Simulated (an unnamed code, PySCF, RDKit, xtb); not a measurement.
# C3H5AlF2: from the formula to a structure

Task: start from the formula C3H5AlF2, draw up candidate structures, narrow them down in stages, and characterise the one that lies lowest at 298.15 K.

The funnel: GFN2-xTB relaxations, single points with a density functional, relaxations at B3LYP-D3(BJ)/def2-SVP, harmonic vibrations, and a last energy at a higher level. All values are calculated.

7 further runs of the same task are left out: 7 set aside as unsound or not needed.

## (1) Possible bonding patterns

A program enumerates the bonding patterns with one Lewis structure each (two rings at most, one unusual centre or charged pair), with their diastereomers. O–O, O–halogen and N–halogen bonds and N–N–N chains are not drawn. That gives 81 candidates.

c024 F[C@@H]1[CH2][AlH][C@@H]1F; c048 F/C=[CH]\[AlH][CH2]F; c061 C=C(F)[C@H](F)[AlH2]; c111 [F][AlH][C]1(F)CC1; c125 F[C@@H]1[C@H](F)[C@H]1[AlH2]; c128 FC1[CH2][Al]([F])[CH2]1; c132 FC(F)[C@@H]1[CH2][AlH]1; c143 F[C@H]1C[C@H](F)[AlH]1; c187 C/C(F)=[CH]\[AlH][F]; c189 FC/C=[CH]/[AlH][F]; c246 FC(F)/C=[CH]/[AlH2]; c249 FC[C@@H]1[AlH][C@@H]1F; c265 [CH3][AlH]/[C](F)=C/F; c271 F/C=[CH]/[AlH][CH2]F; c274 [CH3][AlH][CH]=C(F)F; c293 [CH3][Al]1[CH2][C]1(F)F; c301 C/C(F)=[CH]/[AlH][F]; c316 C=[C](C)[Al]([F])[F]; c321 FC/C(F)=[CH]\[AlH2]; c323 C/C(F)=[C](\F)[AlH2]; c334 C=C(F)[CH2][AlH][F]; c337 C/C=[CH]\[Al]([F])[F]; c346 C=[CH][Al]([F])[CH2]F; c369 FC1(F)C[C@@H]1[AlH2]; c373 C/C(F)=[C](/F)[AlH2]; c376 F/C=[C](\[AlH2])CF; c379 C/C=[C](/F)[AlH][F]; c397 F[CH](F)[Al]1[CH2][CH2]1; c401 C/[C](=C/F)[AlH][F]; c402 F[CH2][Al]1[CH2][C@@H]1F; c421 F/C=C(\F)[CH2][AlH2]; c426 F[C]1(F)C[CH2][AlH]1; c433 [CH3][Al]1[C@@H](F)[C@@H]1F; c440 FC1(F)[CH2][AlH][CH2]1; c460 [CH3][Al]([F])/[CH]=C/F; c467 F[C@@H]1[C@H](F)[C@@H]1[AlH2]; c469 C=[C](F)[AlH][CH2]F; c478 C=[C]([AlH2])C(F)F; c486 C[C@]1(F)[CH2][Al]1[F]; c507 [CH3][AlH]/[C](F)=C\F; and 41 more.

Candidates are built by distance geometry, with a force field where one applies, in up to four conformers (letters a to d). 14 starts with atoms placed at random are added, to find patterns that the rules miss.

## (2) Cheap relaxation of all starts

All 131 starts are relaxed the same way. One of them, c806a (enumerated, embedded by distance geometry and UFF), in full:

File start.xyz:

```xyz
11
c806a
C      1.128107    -1.050671     1.359326
C      0.304393     0.184746     1.582566
C     -1.018609     0.195952     1.578582
Al    -2.180379    -1.434441     1.281367
F      0.957703    -1.519723     0.091815
F     -1.686290     1.320687     1.787458
H      0.835470    -1.835353     2.103680
H      2.199550    -0.792912     1.496610
H      0.819321     1.132315     1.769239
H     -3.797925    -1.288355     1.304903
H     -1.534576    -2.858039     0.974134
```

Launch:

```sh
$ xtb start.xyz --gfn 2 --opt
```

The log of the run (excerpt; [...] marks lines left out):

```text
* xtb version 6.7.1
[...]
          :  # basis functions                  35          :
[...]
          :  # electrons                        34          :
[...]
          :  Hamiltonian                  GFN2-xTB          :
[...]
          :  net charge                          0          :
          :  unpaired electrons                  0          :
[...]
   *** convergence criteria satisfied after 13 iterations ***
[...]
   *** GEOMETRY OPTIMIZATION CONVERGED AFTER 30 ITERATIONS ***
[...]
   *** convergence criteria satisfied after 3 iterations ***
[...]
         ::                     SUMMARY                     ::
         :::::::::::::::::::::::::::::::::::::::::::::::::::::
         :: total energy             -19.483622068904 Eh    ::
         :: gradient norm              0.000975868942 Eh/a0 ::
         :: HOMO-LUMO gap              3.974342998067 eV    ::
         ::.................................................::
         :: SCC energy               -19.633010931816 Eh    ::
         :: -> isotropic ES            0.047188583516 Eh    ::
         :: -> anisotropic ES          0.005198345739 Eh    ::
         :: -> anisotropic XC         -0.005840243809 Eh    ::
         :: -> dispersion             -0.006356288467 Eh    ::
         :: repulsion energy           0.149388862913 Eh    ::
         :: add. restraining           0.000000000000 Eh    ::
         :: total charge              -0.000000000000 e     ::
         :::::::::::::::::::::::::::::::::::::::::::::::::::::
[...]
        17        2.0000           -0.3982725             -10.8375 (HOMO)
        18                         -0.2522181              -6.8632 (LUMO)
[...]
          | TOTAL ENERGY              -19.483622068904 Eh   |
          | GRADIENT NORM               0.000975868942 Eh/α |
          | HOMO-LUMO GAP               3.974342998067 eV   |
           -------------------------------------------------
[...]
```

## (3) Distinct minima at GFN2-xTB

130 of the 131 relaxations converged; 14 ended on a minimum already found. 116 distinct structures remain, the lowest 22 here:

```tsv
label	start	SMILES after	spin	energy (kcal/mol)	note
c337a	drawn	C/C=[CH]\[Al]([F])[F]	singlet	0.0	
c823a	drawn	C/C=[CH]/[Al]([F])[F]	singlet	0.2	
c316a	drawn	C=[C](C)[Al]([F])[F]	singlet	0.7	
c863a	drawn	[F][Al]([F])[CH]1CC1	singlet	1.3	
c831a	drawn	C=C[CH2][Al]([F])[F]	singlet	2.8	bonds changed
c843a	drawn	C=C[CH2][Al]([F])[F]	singlet	3.4	
c549	random	C[C][CH+][AlH-]([F])[F]	singlet	5.3	
c769	random	[CH3][Al]([F])[F].[CH][CH] ‡	singlet	33.3	loosely bound
c632	random	[CH3][Al]([F])[F].[CH][CH] ‡	singlet	33.7	loosely bound
c772b	drawn	[F][AlH]1[F][CH]2[CH2][CH]21 ‡	singlet	41.4	bonds changed
c677b	drawn	[F][AlH]1[CH2][CH][CH][F]1 ‡	singlet	41.9	bonds changed
c995b	drawn	[F][AlH]1[CH][CH][CH2][F]1 ‡	singlet	42.6	bonds changed
c675	random and drawn	[F][AlH]1[CH2][CH][CH][F]1 ‡	singlet	42.6	
c334a	drawn	[CH2][C]1[CH2][AlH]([F])[F]1 ‡	singlet	42.6	bonds changed
c401a	drawn	[CH3][C]1[CH][F][AlH]1[F] ‡	singlet	43.4	bonds changed
c855a	drawn	[CH3][C]([F])[CH][AlH][F] ‡	singlet	44.0	bonds changed
c301a	drawn	C/C(F)=[CH]/[AlH][F]	singlet	44.8	
c426a	drawn	[F][AlH]([F])[C]1[CH2][CH2]1 ‡	singlet	45.1	bonds changed
c187a	drawn	C/C(F)=[CH]\[AlH][F]	singlet	45.4	
c187b	drawn	C/C(F)=[CH]\[AlH][F]	singlet	46.1	
c379b	drawn	C/C=[C](/F)[AlH][F]	singlet	47.8	
c553a	drawn	[CH2][C]1[CH2][F][AlH]1[F] ‡	singlet	48.1	bonds changed
```

‡ marks the bonded skeleton alone, with all bonds drawn single: no Lewis structure was assigned that passes a check against the bond lengths.

## (4) Single points on the low minima

A choice of the minima (the low ones first, few conformers of a pattern, up to a cap) and the lowest that fell apart get a single point at r2SCAN-D4/def2-SVP on the tight-binding geometry, and one at HF/STO-3G for comparison. The lowest singlets are also tried as triplets at the same geometry (label ending in t). The first, c337a:

File input.yaml:

```yaml
crystal:
  periodic: [false, false, false]
  atoms:
    - {symbol: C, position_ang: [1.785139, -2.099650, 0.467687]}
    - {symbol: C, position_ang: [1.507483, -2.456177, 1.892742]}
    - {symbol: C, position_ang: [0.371018, -2.151501, 2.515128]}
    - {symbol: Al, position_ang: [-1.102796, -1.194956, 1.650605]}
    - {symbol: F, position_ang: [-2.480220, -0.864666, 2.499701]}
    - {symbol: F, position_ang: [-1.129353, -0.650697, 0.091125]}
    - {symbol: H, position_ang: [1.034387, -2.548026, -0.182439]}
    - {symbol: H, position_ang: [2.769296, -2.436527, 0.153769]}
    - {symbol: H, position_ang: [1.721816, -1.020091, 0.333548]}
    - {symbol: H, position_ang: [2.294184, -2.989863, 2.417005]}
    - {symbol: H, position_ang: [0.240053, -2.441592, 3.553419]}
basis:
  gaussian:
    orbitals: def2-SVP
hamiltonian:
  xc: {name: r2SCAN}
  dispersion: d4
scf:
  lower_state_search: "off"
```

Launch:

```sh
$ dft run input.yaml --threads 2 --pin off --max-ram 4350MiB --events-out events.jsonl --progress --plain --runs-dir runs
```

The log of the run (excerpt; [...] marks lines left out):

```text
Warning: RAYON_NUM_THREADS=2 ignored (pool sized by the plan → 2); use --threads N
Functional definition: r2SCAN
  name "r2SCAN"
[...]
1253 factors; their error is unknown
[...]
mean field -15213.09007101 eV, -559.0707483066 hartree, gradient 3.6e-6 eV, S^2 0.000000; 0 other end points of the search recorded, 0 dependent functions left out
reference -15213.09008376 eV, -559.0707487754 hartree; 27, 27 occupied and 86, 86 virtual orbitals, 1253 factors
Total energy: -15213.14538077 eV, -559.0727809029 hartree
Checks for a lower state left out: stability, starts, cluster_reference, orbital_swaps, neighbouring_geometries, increment
```

Wall time 2.3 s (2 threads of Arm Neoverse V2, shared host).

Relative energies in kcal/mol, each column from its lowest structure that stays in one piece:

```tsv
label	SMILES	spin	GFN2-xTB	HF/STO-3G	r2SCAN-D4/def2-SVP
c823a	C/C=[CH]/[Al]([F])[F]	singlet	0.2	2.6	0.0
c337a	C/C=[CH]\[Al]([F])[F]	singlet	0.0	4.0	1.0
c316a	C=[C](C)[Al]([F])[F]	singlet	0.7	3.9	1.4
c843a	C=C[CH2][Al]([F])[F]	singlet	3.4	6.0	3.4
c831a	C=C[CH2][Al]([F])[F]	singlet	2.8	8.5	4.3
c863a	[F][Al]([F])[CH]1CC1	singlet	1.3	0.0	7.5
c549	C[C][CH+][AlH-]([F])[F]	singlet	5.3	58.3	33.4
c823at	C/C=[CH]/[Al]([F])[F]	triplet	–	–	88.3
c316at	C=[C](C)[Al]([F])[F]	triplet	–	–	92.2
```

## (5) Patterns that tight binding lost

Some ordinary bonding patterns rearranged or fell apart under GFN2-xTB. Their starts are relaxed at r2SCAN-D4/def2-SVP instead (label ending in r). The first, c024ar:

File input.yaml:

```yaml
crystal:
  periodic: [false, false, false]
  atoms:
    - {symbol: C, position_ang: [-1.482423, -1.305697, -0.038722]}
    - {symbol: C, position_ang: [-0.732580, -0.443817, -1.099392]}
    - {symbol: C, position_ang: [-1.806065, -0.197786, 0.962547]}
    - {symbol: Al, position_ang: [-1.015476, 1.272466, -0.104108]}
    - {symbol: F, position_ang: [-0.658165, -2.267913, 0.489277]}
    - {symbol: F, position_ang: [-1.122406, -0.386984, 2.123250]}
    - {symbol: H, position_ang: [-2.402138, -1.728016, -0.496588]}
    - {symbol: H, position_ang: [0.315304, -0.732902, -1.203434]}
    - {symbol: H, position_ang: [-1.318424, -0.439825, -2.099047]}
    - {symbol: H, position_ang: [-1.645562, 2.690434, -0.576056]}
    - {symbol: H, position_ang: [-2.914639, -0.111617, 1.135878]}
basis:
  gaussian:
    orbitals: def2-SVP
magnetization:
  spin_polarized: false
  initial_magnetization: 0
hamiltonian:
  xc: r2scan
  dispersion: d4
scf:
  lower_state_search: "off"
relax:
  f_tol: 0.01
```

Launch:

```sh
$ dft run input.yaml --threads 2 --pin off --max-ram 4350MiB --events-out events.jsonl --progress --plain --runs-dir runs
```

The log of the run (excerpt; [...] marks lines left out):

```text
Warning: RAYON_NUM_THREADS=2 ignored (pool sized by the plan → 2); use --threads N
[...]
Functional definition: r2SCAN
  name "r2SCAN"
[...]
1253 factors; their error is unknown
[...]
mean field -15206.94708892 eV, -558.8449978788 hartree, gradient 5.4e-6 eV, S^2 0.000000; 0 other end points of the search recorded, 0 dependent functions left out
[...]
reference -15206.94709990 eV, -558.8449982823 hartree; 27, 27 occupied and 86, 86 virtual orbitals, 1253 factors
[...]
Atom 7 at     0.347648    -0.665587    -0.826500 Å, force    -0.000845    -0.000444     0.000299 eV/Å
Atom 8 at    -0.836590    -0.741742    -2.154142 Å, force     0.000222     0.000890     0.001071 eV/Å
Atom 9 at    -1.403272     2.743861    -0.262333 Å, force     0.000191    -0.000008     0.000522 eV/Å
Atom 10 at    -2.675048    -0.618260     1.757492 Å, force    -0.001156     0.001229     0.000219 eV/Å
Dipole moment:    -0.255003     0.190415    -0.197749 e Å
Checks for a lower state left out: stability, starts, cluster_reference, orbital_swaps, neighbouring_geometries, increment
```

It took 56 s on 2 threads of Arm Neoverse V2, shared host.

Energies at r2SCAN-D4/def2-SVP after that relaxation, from the lowest structure of the screen (which was not relaxed at this level):

```tsv
label	SMILES	spin	energy (kcal/mol)
c024ar	[F][CH]1[CH2][AlH]2[F][CH]12 ‡	singlet	112.2
c061ar	[CH2][C]([F])[CH]1[F][AlH2]1 ‡	singlet	117.4
c143ar	[F][CH]1[CH2][CH][AlH]1[F] ‡	singlet	120.4
c293ar	[CH3][Al]1[CH2][C]1(F)F	singlet	122.2
```

‡ marks the bonded skeleton alone, with all bonds drawn single: no Lewis structure was assigned that passes a check against the bond lengths.

## (6) Refinement at B3LYP-D3(BJ)/def2-SVP

6 candidates are relaxed at B3LYP-D3(BJ)/def2-SVP (chosen among the lowest in one piece). The first, c823a:

File input.yaml:

```yaml
crystal:
  periodic: [false, false, false]
  atoms:
    - {symbol: C, position_ang: [-0.650627, -0.494172, 1.252180]}
    - {symbol: C, position_ang: [-1.479062, -1.523899, 0.548672]}
    - {symbol: C, position_ang: [-0.982180, -2.608564, -0.047311]}
    - {symbol: Al, position_ang: [-2.194397, -3.863229, -0.926765]}
    - {symbol: F, position_ang: [-3.821275, -3.582370, -0.923639]}
    - {symbol: F, position_ang: [-1.705124, -5.234252, -1.702477]}
    - {symbol: H, position_ang: [0.053857, -0.037830, 0.557738]}
    - {symbol: H, position_ang: [-0.069113, -0.955427, 2.049508]}
    - {symbol: H, position_ang: [-1.271738, 0.287036, 1.680485]}
    - {symbol: H, position_ang: [-2.549176, -1.353984, 0.537473]}
    - {symbol: H, position_ang: [0.091628, -2.773696, -0.031012]}
basis:
  gaussian:
    orbitals: def2-SVP
magnetization:
  spin_polarized: false
hamiltonian:
  xc: {name: B3LYP}
  dispersion: d3bj
scf:
  lower_state_search: "off"
relax:
  f_tol: 0.003
```

Launch:

```sh
$ dft run input.yaml --threads 2 --pin off --max-ram 4350MiB --events-out events.jsonl --progress --plain --runs-dir runs
```

The log of the run (excerpt; [...] marks lines left out):

```text
Warning: RAYON_NUM_THREADS=2 ignored (pool sized by the plan → 2); use --threads N
[...]
Functional definition: B3LYP
  name "B3LYP"
[...]
1215 factors; integrals over basis functions are off by at most 3.8e-4 eV
[...]
mean field -15218.78454662 eV, -559.2800164256 hartree, gradient 4.4e-6 eV, S^2 0.000000; 0 other end points of the search recorded, 0 dependent functions left out
[...]
Atom 7 at     0.373431    -0.850280     1.446849 Å, force     0.000269    -0.000381     0.000005 eV/Å
Atom 8 at    -1.141659    -0.232021     2.173393 Å, force    -0.000056    -0.000132     0.000262 eV/Å
Atom 9 at    -2.464946    -1.186076     0.211010 Å, force     0.000456    -0.000389     0.000082 eV/Å
Atom 10 at     0.011889    -3.005000     0.334863 Å, force     0.000105     0.000254    -0.000009 eV/Å
Dipole moment:     0.297566     0.458287     0.321195 e Å
Checks for a lower state left out: stability, starts, cluster_reference, orbital_swaps, neighbouring_geometries, increment
```

Run time: 50 s. Hardware: 2 threads of Arm Neoverse V2, shared host.

Energy change by step (eV): 0.0000, -0.0415, -0.0474, -0.0476, -0.0468, -0.0481, -0.0517, -0.0539, -0.0579, -0.0973, -0.1024, -0.1122, -0.1187, -0.1210, -0.1159, -0.1261, -0.1268, -0.1266, -0.1271, -0.1271, -0.1271, -0.1271.

After the run. Bond lengths: C1–C2 1.498 Å, C2–C3 1.349 Å, C3–Al4 1.911 Å, Al4–F5 1.662 Å, Al4–F6 1.659 Å, C1–H7 1.104 Å, C1–H8 1.100 Å, C1–H9 1.104 Å, C2–H10 1.100 Å, C3–H11 1.099 Å. Some angles: C1–C2–C3 126.1°, C2–C3–Al4 119.9°, C3–Al4–F5 119.2°, C3–Al4–F6 124.1°, F5–Al4–F6 116.7°, C1–C2–H10 114.9°, C3–C2–H10 119.0°, C2–C1–H7 110.6°, C2–C1–H8 111.9°, C2–C1–H9 110.7°.

## (7) Ranking at B3LYP-D3(BJ)/def2-SVP

```tsv
label	spin	r2SCAN-D4/def2-SVP (kcal/mol)	B3LYP-D3(BJ)/def2-SVP, relaxed (kcal/mol)	time	note
c337a	singlet	1.0	0.0	71 s	
c823a	singlet	0.0	0.3	50 s	
c316a	singlet	1.4	2.9	30 s	
c831a	singlet	4.3	3.9	96 s	same minimum as c843a
c843a	singlet	3.4	3.9	1.8 min	
c863a	singlet	7.5	10.4	64 s
```

c337a: Bond lengths: C1–C2 1.498 Å, C2–C3 1.349 Å, C3–Al4 1.917 Å, Al4–F5 1.660 Å, Al4–F6 1.665 Å, C1–H7 1.104 Å, C1–H8 1.104 Å, C1–H9 1.100 Å, C2–H10 1.101 Å, C3–H11 1.098 Å. Some angles: C1–C2–C3 126.9°, C2–C3–Al4 125.4°, C3–Al4–F5 121.6°, C3–Al4–F6 122.5°, F5–Al4–F6 115.9°, C1–C2–H10 114.6°, C3–C2–H10 118.5°, C2–C1–H7 110.4°, C2–C1–H8 110.4°, C2–C1–H9 112.5°.

c823a: Bond lengths: C1–C2 1.498 Å, C2–C3 1.349 Å, C3–Al4 1.911 Å, Al4–F5 1.662 Å, Al4–F6 1.659 Å, C1–H7 1.104 Å, C1–H8 1.100 Å, C1–H9 1.104 Å, C2–H10 1.100 Å, C3–H11 1.099 Å. Some angles: C1–C2–C3 126.1°, C2–C3–Al4 119.9°, C3–Al4–F5 119.2°, C3–Al4–F6 124.1°, F5–Al4–F6 116.7°, C1–C2–H10 114.9°, C3–C2–H10 119.0°, C2–C1–H7 110.6°, C2–C1–H8 111.9°, C2–C1–H9 110.7°.

c316a: Bond lengths: C1–C2 1.347 Å, C2–C3 1.509 Å, C2–Al4 1.930 Å, Al4–F5 1.661 Å, Al4–F6 1.659 Å, C1–H7 1.099 Å, C1–H8 1.095 Å, C3–H9 1.103 Å, C3–H10 1.103 Å, C3–H11 1.103 Å. Some angles: C1–C2–C3 122.1°, C1–C2–Al4 115.3°, C3–C2–Al4 122.7°, C2–Al4–F5 119.9°, C2–Al4–F6 123.0°, F5–Al4–F6 117.1°, C2–C1–H7 121.7°, C2–C1–H8 122.3°, C2–C3–H9 111.3°, C2–C3–H10 111.8°.

c831a: Bond lengths: C1–C2 1.343 Å, C2–C3 1.507 Å, C3–Al4 1.939 Å, Al4–F5 1.661 Å, Al4–F6 1.661 Å, C1–H7 1.096 Å, C1–H8 1.092 Å, C2–H9 1.098 Å, C3–H10 1.101 Å, C3–H11 1.099 Å. Some angles: C1–C2–C3 125.8°, C2–C3–Al4 97.8°, C3–Al4–F5 120.8°, C3–Al4–F6 122.3°, F5–Al4–F6 116.7°, C1–C2–H9 118.2°, C3–C2–H9 115.9°, C2–C1–H7 121.7°, C2–C1–H8 121.2°, C2–C3–H10 112.1°.

## (8) Vibrations and thermal terms

The lowest few in one piece go on as finalists (c863a drops out). Harmonic vibrations at B3LYP-D3(BJ)/def2-SVP test each finalist and give the zero-point energy and the thermal terms. The first, c337a:

File input.yaml:

```yaml
crystal:
  periodic: [false, false, false]
  atoms:
    - {symbol: C, position_ang: [1.789005, -2.168446, 0.415499]}
    - {symbol: C, position_ang: [1.405836, -2.538713, 1.815800]}
    - {symbol: C, position_ang: [0.296447, -2.154862, 2.480952]}
    - {symbol: Al, position_ang: [-1.082268, -1.021272, 1.780928]}
    - {symbol: F, position_ang: [-2.411707, -0.607476, 2.684196]}
    - {symbol: F, position_ang: [-1.026579, -0.391685, 0.240414]}
    - {symbol: H, position_ang: [1.912193, -3.074858, -0.202809]}
    - {symbol: H, position_ang: [2.767757, -1.657549, 0.405923]}
    - {symbol: H, position_ang: [1.047266, -1.514283, -0.065027]}
    - {symbol: H, position_ang: [2.125741, -3.194224, 2.329212]}
    - {symbol: H, position_ang: [0.187315, -2.530376, 3.507202]}
basis:
  gaussian:
    orbitals: def2-SVP
hamiltonian:
  xc: {name: B3LYP}
  dispersion: d3bj
scf:
  lower_state_search: off
phonons: {}
```

Launch:

```sh
$ dft run input.yaml --threads 2 --pin off --max-ram 4350MiB --events-out events.jsonl --progress --plain --runs-dir runs
```

The log of the run (excerpt; [...] marks lines left out):

```text
Warning: RAYON_NUM_THREADS=2 ignored (pool sized by the plan → 2); use --threads N
Functional definition: B3LYP
  name "B3LYP"
[...]
1213 factors; integrals over basis functions are off by at most 3.5e-4 eV
[...]
mean field -15218.90569397 eV, -559.2844685085 hartree, gradient 3.4e-6 eV, S^2 0.000000; 0 other end points of the search recorded, 0 dependent functions left out
[...]
Atom 10 at     0.187315    -2.530376     3.507202 Å, force     0.000217     0.000538    -0.000107 eV/Å
Dipole moment:     0.480432    -0.310828     0.047836 e Å
Vibrations: 44.81 125.93 189.23 220.31 222.03 251.44 371.62 498.20 636.53 698.39 838.90 930.51 935.41 1018.26 1066.22 1071.19 1231.21 1357.37 1399.27 1456.63 1461.14 1665.04 3019.16 3079.62 3093.53 3129.32 3139.02 cm⁻¹, zero-point energy 2.055054 eV
Checks for a lower state left out: stability, starts, cluster_reference, orbital_swaps, neighbouring_geometries, increment
```

It took 2.1 min on 2 threads of Arm Neoverse V2, shared host.

## (9) Thermal terms of the finalists

At 298.15 K and 1 atm, ideal gas, rigid rotor and harmonic oscillator:

```tsv
label	SMILES	spin	point group	lowest mode (cm⁻¹)	zero-point (kcal/mol)	G − E (kcal/mol)
c337a	C/C=[CH]\[Al]([F])[F]	singlet	Cs	45	47.4	26.9
c823a	C/C=[CH]/[Al]([F])[F]	singlet	Cs	75	47.2	26.5
c316a	C=[C](C)[Al]([F])[F]	singlet	Cs	52	47.0	26.3
c843a	C=C[CH2][Al]([F])[F]	singlet	C1	18	46.8	24.9
```

Chiral structures get −RT ln 2 for their mirror image.

## (10) The final energy

Each finalist gets a single point at CCSD(T)/def2-SVP + MP2/def2-TZVPP - MP2/def2-SVP.

c337a, CCSD(T)/def2-SVP:

input.yaml, as its differences from that of step 8:

```diff
@@ -17,7 +17,4 @@
     orbitals: def2-SVP
-hamiltonian:
-  xc: {name: B3LYP}
-  dispersion: d3bj
-scf:
-  lower_state_search: off
-phonons: {}
+correlation:
+  method: ccsd_t
+  frozen_orbitals: {C: 1, Al: 5, H: 0, F: 1}
```

Launch:

```sh
$ dft run input.yaml --threads 2 --pin off --max-ram 4350MiB --events-out events.jsonl --progress --plain --runs-dir runs
```

The log of the run (excerpt; [...] marks lines left out):

```text
Warning: RAYON_NUM_THREADS=2 ignored (pool sized by the plan → 2); use --threads N
Functional definition: HF
  name "HF"
[...]
1111 factors; integrals over basis functions are off by at most 1.1e-3 eV
[...]
mean field -15160.34819085 eV, -557.1325199606 hartree, gradient 1.4e-6 eV, S^2 0.000000; 0 other end points of the search recorded, 0 dependent functions left out
10 core orbitals not correlated: weight in the atoms' cores, before any rotation towards them, 1.000 or more for the frozen orbitals, at most 0.000 for the correlated occupied ones
reference -15160.34819085 eV, -557.1325199606 hartree; 17, 17 occupied and 86, 86 virtual orbitals, 1111 factors
second order -22.76733569 eV of doubles, -0.00000000 eV of singles
cycle   1  -23.19726394 eV  change   -4.3e-1 eV  update   1.1e-1
[...]
cycle   9  -23.87305847 eV  change   -1.8e-5 eV  update   3.2e-5
perturbative correction -0.60262053 eV, -0.0221458959 hartree
Total energy: -15184.82386985 eV, -558.0319845736 hartree
```

Wall time 15 s (2 threads of Arm Neoverse V2, shared host); peak memory 0.59 GiB.

(Continued in part 2 of 2.)
